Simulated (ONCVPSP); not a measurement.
# Pseudopotential generation for Cm: ONCV, LDA (Perdew-Wang 92)

Aim: build the potential from the settings below, then test how well it stands in for the atom: other configurations, scattering, ghost states and the plane-wave cutoff that it needs.

The numbers are computed with ONCVPSP 4.0.1 (LDA (Perdew-Wang 92), scalar-relativistic, spin-unpolarised reference atom).

**1. The design**

The settings as typed:

```
element                 : curium (Cm, Z = 96)
type                    : optimised norm-conserving Vanderbilt (ONCV)
frozen core             : [Xe] 4f14 5d10
valence charge          : 18
reference configuration : 5f7 6s2 6p6 6d1 7s2
partial waves           : 6s+7s: rc 2.25 bohr, ncon 4, nbas 8, qcut 4.5 1/bohr, 2 projectors; 6p: rc 2.40 bohr, ncon 4, nbas 7, qcut 4.5 1/bohr, 3 projectors, debl 2.6 Ha; 6d: rc 3.40 bohr, ncon 4, nbas 8, qcut 3.9 1/bohr, 2 projectors, debl 2.8 Ha; 5f: rc 1.45 bohr, ncon 3, nbas 8, qcut 11.5 1/bohr, 2 projectors, debl 3.6 Ha
local potential         : polynomial inside 0.95 bohr (lpopt 5, dvloc0 3 Ha)
core correction         : Teter function, fcfact 5, rcfact 1.5
```

The outer shells as boxes (Hund's rule for the drawing; the calculation is spin-unpolarised):

```
[Xe] core
4f [↑↓][↑↓][↑↓][↑↓][↑↓][↑↓][↑↓]
5d [↑↓][↑↓][↑↓][↑↓][↑↓]
5f [↑ ][↑ ][↑ ][↑ ][↑ ][↑ ][↑ ]
6s [↑↓]
6p [↑↓][↑↓][↑↓]
6d [↑ ][  ][  ][  ][  ]
7s [↑↓]
```

The nodes and maxima of the atom's own shells, from an earlier all-electron run, set the scale for the radii.

All-electron outer shells of the reference configuration (LDA (PZ), scalar-relativistic, ld1.x):

```csv
shell,level (eV),outermost node (bohr),outermost maximum (bohr)
5d,-121.03,0.40,0.73
6s,-56.28,0.71,1.23
6p,-26.10,0.82,1.49
5f,-6.92,0.40,0.91
7s,-4.71,1.60,3.23
6d,-2.18,0.98,2.25
7p,-1.18,2.06,4.76
```

**2. Generating the potential**

Cm.dat

```
# ATOM AND REFERENCE CONFIGURATION
# atsym  z   nc   nv     iexc    psfile
  Cm 96.00   13    5  -001012      upf
#
#   n    l    f
    1    0    2.00
    2    0    2.00
    2    1    6.00
    3    0    2.00
    3    1    6.00
    3    2   10.00
    4    0    2.00
    4    1    6.00
    4    2   10.00
    4    3   14.00
    5    0    2.00
    5    1    6.00
    5    2   10.00
    5    3    7.00
    6    0    2.00
    6    1    6.00
    6    2    1.00
    7    0    2.00
#
# PSEUDOPOTENTIAL AND OPTIMIZATION
# lmax
    3
#
#   l,   rc,      ep,       ncon, nbas, qcut
    0    2.25    0.00    4    8    4.50
    1    2.40    0.00    4    7    4.50
    2    3.40    0.00    4    8    3.90
    3    1.45    0.00    3    8   11.50
#
# LOCAL POTENTIAL
# lloc, lpopt,  rc(5),   dvloc0
    4    5    0.95    3.00
#
# VANDERBILT-KLEINMAN-BYLANDER PROJECTORs
# l, nproj, debl
    0    2    1.90
    1    3    2.60
    2    2    2.80
    3    2    3.60
#
# MODEL CORE CHARGE
# icmod, fcfact, rcfact
    3    5.00    1.50
#
# LOG DERIVATIVE ANALYSIS
# epsh1, epsh2, depsh
   -4.00    5.00    0.02
#
# OUTPUT GRID
# rlmax, drl
    6.00    0.01
#
# TEST CONFIGURATIONS
# ncnf
    4
# nvcnf
#   n    l    f
    5
    5    3    7.00
    6    0    2.00
    6    1    6.00
    6    2    1.00
    7    0    1.00
#
    5
    5    3    7.00
    6    0    2.00
    6    1    6.00
    6    2    1.00
    7    0    0.00
#
    5
    5    3    7.00
    6    0    2.00
    6    1    6.00
    6    2    0.00
    7    0    0.00
#
    5
    5    3    6.00
    6    0    2.00
    6    1    6.00
    6    2    2.00
    7    0    2.00
#
```

Launch:

```sh
oncvpsp.x < Cm.dat > Cm.out
```

Output in Cm.out (without the consistency checks and plot data):

```text
ONCVPSP  (Optimized Norm-Conservinng Vanderbilt PSeudopotential)
scalar-relativistic version 4.0.1

#   n    l    f        energy (Ha)
    1    0    2.00    -4.7366674E+03
    2    0    2.00    -9.0048388E+02
    2    1    6.00    -7.3572766E+02
    3    0    2.00    -2.3055024E+02
    3    1    6.00    -1.8532851E+02
    3    2   10.00    -1.4883837E+02
    4    0    2.00    -6.0276262E+01
    4    1    6.00    -4.5542826E+01
    4    2   10.00    -3.1678223E+01
    4    3   14.00    -1.7296084E+01
    5    0    2.00    -1.3761167E+01
    5    1    6.00    -9.0925396E+00
    5    2   10.00    -4.4477379E+00
    5    3    7.00    -2.5438686E-01
    6    0    2.00    -2.0683493E+00
    6    1    6.00    -9.5928847E-01
    6    2    1.00    -7.9990890E-02
    7    0    2.00    -1.7289390E-01

Reference configufation results
  iterations    32
  all-electron total energy (Ha)   -3.12103756D+04

Begin loop to  construct optimized pseudo wave functions
and semi-local pseudopoentials for all angular momenta

Calculating optimized projector #   1

 for l=   0

    Fraction of norm inside rc  0.969162
    Optimizing pswf for qcut=   4.50 a_B^-1,  ecut=  10.13 Ha
    Residual kinetic energy error=  1.06D-04 Ha

    Energy error per electron        Cutoff
         Ha          eV             Ha
         0.01000     0.27211        4.29
         0.00100     0.02721        8.03
         0.00010     0.00272       10.51
         0.00001     0.00027       33.49

Calculating optimized projector #   2

 for l=   0

    Fraction of norm inside rc  0.086371
    Optimizing pswf for qcut=   4.50 a_B^-1,  ecut=  10.13 Ha
    Residual kinetic energy error=  1.50D-04 Ha

    Energy error per electron        Cutoff
         Ha          eV             Ha
         0.01000     0.27211        2.80
         0.00100     0.02721        8.04
         0.00010     0.00272       11.54
         0.00001     0.00027       38.23

   Wellstate for l =  1  n =  8
     eigenvalue =   1.6407
     asymptotic potential =   2.1407
     half-point radius =  4.0486

   Wellstate for l =  1  n = 10
     eigenvalue =   4.2407
     asymptotic potential =   4.7407
     half-point radius =  4.5466

Calculating optimized projector #   1

 for l=   1

    Fraction of norm inside rc  0.891229
    Optimizing pswf for qcut=   4.50 a_B^-1,  ecut=  10.13 Ha
    Residual kinetic energy error=  5.77D-05 Ha

    Energy error per electron        Cutoff
         Ha          eV             Ha
         0.01000     0.27211        4.23
         0.00100     0.02721        5.46
         0.00010     0.00272        9.03
         0.00001     0.00027       23.87

Calculating optimized projector #   2

 for l=   1

    Fraction of norm inside rc  0.188694
    Optimizing pswf for qcut=   4.50 a_B^-1,  ecut=  10.13 Ha
    Residual kinetic energy error=  7.24D-04 Ha

    Energy error per electron        Cutoff
         Ha          eV             Ha
         0.01000     0.27211        5.11
         0.00100     0.02721        9.34
         0.00010     0.00272       28.89
         0.00001     0.00027       35.50

Calculating optimized projector #   3

 for l=   1

    Fraction of norm inside rc  0.107914
    Optimizing pswf for qcut=   4.50 a_B^-1,  ecut=  10.13 Ha
    Residual kinetic energy error=  6.39D-03 Ha

    Energy error per electron        Cutoff
         Ha          eV             Ha
         0.01000     0.27211        9.28
         0.00100     0.02721       13.46
         0.00010     0.00272       33.42
         0.00001     0.00027       40.36

   Wellstate for l =  2  n = 10
     eigenvalue =   2.7200
     asymptotic potential =   3.2200
     half-point radius =  6.2788

Calculating optimized projector #   1

 for l=   2

    Fraction of norm inside rc  0.650558
    Optimizing pswf for qcut=   3.90 a_B^-1,  ecut=   7.60 Ha
    Residual kinetic energy error=  3.86D-06 Ha

    Energy error per electron        Cutoff
         Ha          eV             Ha
         0.01000     0.27211        3.77
         0.00100     0.02721        5.13
         0.00010     0.00272        6.34
         0.00001     0.00027        7.37

Calculating optimized projector #   2

 for l=   2

    Fraction of norm inside rc  0.162308
    Optimizing pswf for qcut=   3.90 a_B^-1,  ecut=   7.60 Ha
    Residual kinetic energy error=  5.84D-04 Ha

    Energy error per electron        Cutoff
         Ha          eV             Ha
         0.01000     0.27211        5.58
         0.00100     0.02721        7.17
         0.00010     0.00272       13.03
         0.00001     0.00027       24.90

   Wellstate for l =  3  n =  7
     eigenvalue =   3.3456
     asymptotic potential =   3.8456
     half-point radius =  3.0101

Calculating optimized projector #   1

 for l=   3

    Fraction of norm inside rc  0.726573
    Optimizing pswf for qcut=  11.51 a_B^-1,  ecut=  66.22 Ha
    Residual kinetic energy error=  1.59D-06 Ha

    Energy error per electron        Cutoff
         Ha          eV             Ha
         0.01000     0.27211       43.39
         0.00100     0.02721       51.16
         0.00010     0.00272       57.17
         0.00001     0.00027       62.44

Calculating optimized projector #   2

 for l=   3

    Fraction of norm inside rc  0.090978
    Optimizing pswf for qcut=  11.51 a_B^-1,  ecut=  66.22 Ha
    Residual kinetic energy error=  6.21D-06 Ha

    Energy error per electron        Cutoff
         Ha          eV             Ha
         0.01000     0.27211       43.80
         0.00100     0.02721       52.62
         0.00010     0.00272       59.37
         0.00001     0.00027       65.09

Construct Vanderbilt / Kleinmman-Bylander projectors

B matrix Hermiticity error, ll=   0
   1   2    2.1388E-04

  Orthonormal projector coefficients  1.8565E+01  1.5124E+00

B matrix Hermiticity error, ll=   1
   1   2   -3.2364E-04
   1   3   -4.7148E-04
   2   3   -2.0938E-04

  Orthonormal projector coefficients  1.7646E+01  3.3520E+00  6.3094E-01

B matrix Hermiticity error, ll=   2
   1   2   -1.0351E-04

  Orthonormal projector coefficients  9.8712E+00  1.0001E+00

B matrix Hermiticity error, ll=   3
   1   2   -7.1656E-04

  Orthonormal projector coefficients -5.5585E+00 -2.1656E+00

Model core correction analysis
  based on d2Exc/dn_idn_j

d2excae - all-electron derivatives

   -1.494515D-02   -1.462534D-02   -1.121306D-02   -4.041895D-03
   -2.114864D-03
   -1.462522D-02   -1.990060D-02   -1.627219D-02   -4.695628D-03
   -1.625542D-03
   -1.121292D-02   -1.627216D-02   -1.794094D-02   -8.803505D-03
   -3.772661D-03
   -4.041762D-03   -4.695612D-03   -8.803385D-03   -1.506451D-02
   -1.567365D-02
   -2.114655D-03   -1.625514D-03   -3.772343D-03   -1.567057D-02
   -2.080627D-02

d2excps - pseudofunction derivatives with no core correction

   -2.909170D-02   -2.569587D-02   -1.733885D-02   -4.795612D-03
   -2.931333D-03
   -2.569594D-02   -2.724396D-02   -1.851486D-02   -5.079525D-03
   -2.390437D-03
   -1.733895D-02   -1.851494D-02   -1.928246D-02   -9.192473D-03
   -3.984410D-03
   -4.795506D-03   -5.079516D-03   -9.192354D-03   -1.534270D-02
   -1.575224D-02
   -2.931173D-03   -2.390559D-03   -3.984095D-03   -1.574917D-02
   -2.088044D-02

rms 2nd derivative error    4.860050E-03

rmatch, rhocmatch    1.0389   10.7693

Teter function model core charge with specified parameters

d2excps - pseudofunction derivatives with core correction

   -1.696088D-02   -1.532048D-02   -1.184203D-02   -4.046609D-03
   -2.185669D-03
   -1.532048D-02   -1.565108D-02   -1.304662D-02   -4.236033D-03
   -1.525187D-03
   -1.184196D-02   -1.304655D-02   -1.532867D-02   -8.366752D-03
   -3.685176D-03
   -4.046473D-03   -4.235984D-03   -8.366583D-03   -1.509945D-02
   -1.570927D-02
   -2.185460D-03   -1.525150D-03   -3.684854D-03   -1.570620D-02
   -2.079632D-02

rms 2nd derivative error    1.447283E-03

Pseudoatom total energy  -97.917664

Diagnostic tests using Vanderbilt-Kleinman-Bylander pseudopotentials
  1 or more projectors used as specified by nproj input data

   l    rcore       rmatch      e in        delta e   norm test  slope test

   0   2.2610852   2.3297367  -2.0683493   0.0000014   1.0001831   1.0001724
   0   2.2610852   2.3297367  -0.1728939   0.0000015   1.0000275   1.0000224

   1   2.4004725   2.4733561  -0.9592885  -0.0000006   1.0001205   1.0001237
   1   2.4004725   2.4733561   1.6407115   0.0000287   1.0002324   1.0002324
   1   2.4004725   2.4733561   4.2407115   0.0000058   1.0003718   1.0003718

   2   3.4164699   3.5202014  -0.0799909  -0.0000001   1.0000113   1.0000127
   2   3.4164699   3.5202014   2.7200091   0.0000046   1.0001974   1.0001974

   3   1.4523335   1.4964295  -0.2543869  -0.0000323   1.0001910   1.0001378
   3   1.4523335   1.4964295   3.3456131   0.0000487   1.0006855   1.0006855

 Testing for bound ghosts
   n   l    E NL Schr. Eq   E Basis Diag.   E Cutoff

       0                      -11.143311     51.87  WARNING - GHOST(-)
   1   0       -2.068348       -2.068340     51.87
   2   0       -0.172892       -0.155418     51.87

   2   1       -0.959289       -0.959283     52.77

   3   2       -0.079991       -0.079445     29.51

   4   3       -0.254419       -0.252038    184.34

 Testing for highly-localized positive-energy ghosts
       l    <radius>/rc     E Basis Diag.   E Cutoff

       1        0.196097        0.081037     52.77  WARNING - GHOST(+)

       2        0.179680        2.941615     29.51  WARNING - GHOST(+)

Test configuration 0

   n   l     f        eae           eps        diff
   1   0  2.0000-4736.66744957
   2   0  2.0000 -900.48388226
   2   1  6.0000 -735.72765825
   3   0  2.0000 -230.55023761
   3   1  6.0000 -185.32850932
   3   2 10.0000 -148.83836721
   4   0  2.0000  -60.27626187
   4   1  6.0000  -45.54282625
   4   2 10.0000  -31.67822337
   4   3 14.0000  -17.29608407
   5   0  2.0000  -13.76116688
   5   1  6.0000   -9.09253961
   5   2 10.0000   -4.44773792
   5   3  7.0000   -0.25438686   -0.25441912   -3.23D-05
   6   0  2.0000   -2.06834934   -2.06834790    1.44D-06
   6   1  6.0000   -0.95928847   -0.95928904   -5.68D-07
   6   2  1.0000   -0.07999089   -0.07999100   -1.15D-07
   7   0  2.0000   -0.17289390   -0.17289241    1.49D-06

    Total energies and differences
      AE_ref= -3.12103756D+04  AE_tst= -3.12103756D+04  dif=  0.00D+00
      PS_ref= -9.79176637D+01  PS_tst= -9.79176637D+01  dif=  3.13D-13
      PSP excitation error= -3.13D-13

Test configuration 1

   n   l     f        eae           eps        diff
   1   0  2.0000-4736.90767035
   2   0  2.0000 -900.72309787
   2   1  6.0000 -735.96688342
   3   0  2.0000 -230.78908627
   3   1  6.0000 -185.56735734
   3   2 10.0000 -149.07718957
   4   0  2.0000  -60.51521491
   4   1  6.0000  -45.78178748
   4   2 10.0000  -31.91716935
   4   3 14.0000  -17.53498864
   5   0  2.0000  -14.00006567
   5   1  6.0000   -9.33148654
   5   2 10.0000   -4.68676251
   5   3  7.0000   -0.49315970   -0.49382062   -6.61D-04
   6   0  2.0000   -2.30790466   -2.30845143   -5.47D-04
   6   1  6.0000   -1.19813417   -1.19801283    1.21D-04
   6   2  1.0000   -0.29738338   -0.29725232    1.31D-04
   7   0  1.0000   -0.37418333   -0.37425956   -7.62D-05

    Total energies and differences
      AE_ref= -3.12103756D+04  AE_tst= -3.12101045D+04  dif=  2.71D-01
      PS_ref= -9.79176637D+01  PS_tst= -9.76462821D+01  dif=  2.71D-01
      PSP excitation error= -1.90D-04

Test configuration 2

   n   l     f        eae           eps        diff
   1   0  2.0000-4737.18529059
   2   0  2.0000 -900.99924024
   2   1  6.0000 -736.24304069
   3   0  2.0000 -231.06449231
   3   1  6.0000 -185.84275868
   3   2 10.0000 -149.35257794
   4   0  2.0000  -60.79074057
   4   1  6.0000  -46.05732162
   4   2 10.0000  -32.19268033
   4   3 14.0000  -17.81042179
   5   0  2.0000  -14.27542766
   5   1  6.0000   -9.60691509
   5   2 10.0000   -4.96231652
   5   3  7.0000   -0.76787984   -0.76945931   -1.58D-03
   6   0  2.0000   -2.58394839   -2.58527338   -1.32D-03
   6   1  6.0000   -1.47197761   -1.47174503    2.33D-04
   6   2  1.0000   -0.54360776   -0.54327905    3.29D-04

    Total energies and differences
      AE_ref= -3.12103756D+04  AE_tst= -3.12096216D+04  dif=  7.54D-01
      PS_ref= -9.79176637D+01  PS_tst= -9.71629797D+01  dif=  7.55D-01
      PSP excitation error= -6.14D-04

Test configuration 3

psatom: WARNING lschvkbb convergence error n,l,iter=   3   2   4
ea(ii),et,emin,emax -8.765974E-02 -9.642572E-02 -9.642572E-02 -9.642572E-02
run_config: WARNING for fully non-local PS atom, stg. 1
 WARNING no output for configuration 4

Test configuration 4

   n   l     f        eae           eps        diff
   1   0  2.0000-4736.84799426
   2   0  2.0000 -900.67380138
   2   1  6.0000 -735.91696162
   3   0  2.0000 -230.75331309
   3   1  6.0000 -185.53158773
   3   2 10.0000 -149.04072168
   4   0  2.0000  -60.47674082
   4   1  6.0000  -45.74272128
   4   2 10.0000  -31.87799190
   4   3 14.0000  -17.49734737
   5   0  2.0000  -13.95636043
   5   1  6.0000   -9.28315976
   5   2 10.0000   -4.62874962
   5   3  6.0000   -0.39411746   -0.39499191   -8.74D-04
   6   0  2.0000   -2.18891143   -2.20169186   -1.28D-02
   6   1  6.0000   -1.04812215   -1.05237628   -4.25D-03
   6   2  2.0000   -0.11183132   -0.11032088    1.51D-03
   7   0  2.0000   -0.18833298   -0.18932123   -9.88D-04

    Total energies and differences
      AE_ref= -3.12103756D+04  AE_tst= -3.12101458D+04  dif=  2.30D-01
      PS_ref= -9.79176637D+01  PS_tst= -9.76888272D+01  dif=  2.29D-01
      PSP excitation error=  9.99D-04
```

Wall time 9.8 s (1 thread of Intel Xeon Platinum 8259CL at 2.50GHz, shared host).

Partial waves on a coarse radial grid (AE all-electron, PS pseudo):

```
r (bohr)    6d AE   6d PS
   0.170   0.0616  0.0015
   0.340   0.0810  0.0111
   0.510  -0.1906  0.0354
   0.680  -0.2506  0.0777
   0.850  -0.1331  0.1378
   1.020   0.0440  0.2121
   1.190   0.2136  0.2942
   1.360   0.3511  0.3766
   1.530   0.4524  0.4518
   1.700   0.5216  0.5142
   1.870   0.5648  0.5603
   2.040   0.5883  0.5890
   2.210   0.5970  0.6017
   2.380   0.5951  0.6010
   2.550   0.5857  0.5906
   2.720   0.5711  0.5740
   2.890   0.5530  0.5542
   3.060   0.5326  0.5329
   3.230   0.5108  0.5108
   3.400   0.4883  0.4883
   3.570   0.4655  0.4655
   3.740   0.4427  0.4427
   3.910   0.4203  0.4203
   4.080   0.3983  0.3983
   4.250   0.3769  0.3769
   4.420   0.3561  0.3561
```

Densities times 4π (e/bohr³); a dash where the program caps the true core:

```
r (bohr)  pseudo valence  true core  model core
   0.170           2.874          –       51.86
   0.510           8.987          –       38.24
   0.850           14.15      34.31       20.41
   1.190           7.693      3.973       7.526
   1.530           3.837     0.3934       1.737
   1.870           1.792    0.03877      0.1955
   2.210          0.7967   0.003909    0.003247
   2.550          0.3797  0.0004038    0.001095
   2.890          0.2066  4.269e-05    0.000257
   3.230          0.1259   4.63e-06   2.173e-05
   3.570         0.08211      5e-07   3.368e-05
   3.910         0.05519      1e-07   5.549e-08
   4.250         0.03743          0   5.201e-06
```

**3. The configuration tests of the same run**

1 test gave no usable energy difference (5f7 6s2 6p6 6d0 7s0).

The tests as a table, with energies relative to 5f7 6s2 6p6 6d1 7s2.

```tsv
valence configuration	charge	ΔE all-electron (eV)	error AE − PS (meV)
5f7 6s2 6p6 6d1 7s1	+1	7.379	-5.2
5f7 6s2 6p6 6d1 7s0	+2	20.519	-17
5f6 6s2 6p6 6d2 7s2	0	6.254	+27
```

**4. Scattering by logarithmic derivatives**

Taken from the files of the generation run. The phase is arctan(r·R′/R) of the radial function R, unwrapped, with energies in Ha. A pole is an energy at which the radial function vanishes at the test radius. The pseudo phase is shifted by a multiple of π to meet the all-electron one at the reference energy. Levels narrower than the energy grid can be missing from the poles. The last column is the largest difference on the grid between −0.5 and +0.5 Ha.

| channel | radius (bohr) | reference (Ha) | poles AE | poles PS | window around the reference with phases within 0.05 rad (Ha) | largest difference near zero (rad) |
| --- | --- | --- | --- | --- | --- | --- |
| s | 2.29 | -0.17 | -1.89, 3.38 | -1.89, 3.01 | below 3.4 | 0.002 |
| p | 2.43 | -0.96 | -0.61, 4.08 | -0.61, 0.10, 4.08 | below 0.1 | 3.141 |
| d | 3.46 | -0.08 | 0.17, 2.19 | 0.17, 2.20, 2.96 | below 2.9 | 0.001 |
| f | 1.47 | -0.25 | 0.92 | 0.92 | the whole range | 0.000 |

Phases (rad) along the scan:

```
E (Ha)    p AE    p PS    f AE    f PS
 -3.98   1.377   1.377   1.231   1.230
 -3.50   1.356   1.356   1.193   1.192
 -3.02   1.326   1.326   1.139   1.139
 -2.54   1.279   1.279   1.060   1.058
 -2.06   1.186   1.186   0.924   0.923
 -1.58   0.879   0.878   0.652   0.650
 -1.10  -0.997  -0.997   0.032   0.030
 -0.62  -1.566  -1.566  -0.797  -0.797
 -0.14  -1.734  -1.734  -1.231  -1.231
  0.34  -1.897  -5.038  -1.433  -1.433
  0.82  -2.247  -5.388  -1.551  -1.551
  1.30  -3.428  -6.570  -1.636  -1.636
  1.78  -4.252  -7.393  -1.708  -1.708
  2.26  -4.481  -7.622  -1.779  -1.779
  2.74  -4.581  -7.723  -1.861  -1.861
  3.22  -4.641  -7.783  -1.970  -1.970
  3.70  -4.684  -7.826  -2.134  -2.134
  4.18  -4.720  -7.861  -2.419  -2.421
  4.66  -4.753  -7.895  -2.934  -2.942
```

**5. Convergence and ghost test**

Read off the output, the cutoffs (Ha) at which the residual kinetic energy of the hardest occupied pseudo-wave falls to 1 and 0.1 mHa per electron: 51 Ha and 57 Ha.

The program's own ghost test: GHOST(-) flagged for s at -303.2 eV; GHOST(+) flagged for p at 2.21 eV, d at 80.0 eV.

Cutoff (Ha) at which the first wave of each channel reaches a given error (Ha per electron):

```
  error     s     p    d     f
1.0e-02   4.3   4.2  3.8  43.4
3.2e-03   6.7   4.9  4.5  47.6
1.0e-03   8.0   5.5  5.1  51.2
3.2e-04   9.1   6.1  5.8  54.5
1.0e-04  10.5   9.0  6.3  57.2
3.2e-05  23.9  14.9  6.8  59.8
1.0e-05  33.5  23.9  7.4  62.4
```

**6. Outcome**

```
                                                quantity                                               value
  cutoffs for 1 and 0.1 mHa per electron, occupied waves                                     51 Ha and 57 Ha
                                            bound ghosts                                     s at -303.22 eV
                                          GHOST(+) flags                               p at 2 eV, d at 80 eV
                            largest test error (AE − PS)  +27 meV, for 5f6 6s2 6p6 6d2 7s2 (1 test unsolved)
largest phase difference near zero energy, channels read                                           3.141 rad
 rms error of d²Exc/dn², without and with the model core                                   4.86 and 1.45 mHa
```

In words: It has a bound ghost (s), a state that the atom doesn't have, and that rules the file out. By total energies transferability is fair where solved: the largest error is 27 meV on 6.3 eV, for 5f6 6s2 6p6 6d2 7s2. Of the tests 1 gave no usable energy difference, which is a warning in itself. The potential is hard: the looser tolerance needs 51 Ha. At the looser tolerance the 5f wave is the slowest; 7s needs 8 Ha. Of the channels read, p scatters worst near zero energy, by up to 3.14 rad. A step near π is an extra or missing state, not a misfit of shape. The pseudo curves have a pole with no partner nearby in the atom's: p at 0.10 Ha. At positive energy that is a spurious or a displaced resonance. The program also flags highly localised states, GHOST(+) (p, d). All of this concerns the isolated atom, not yet a solid.
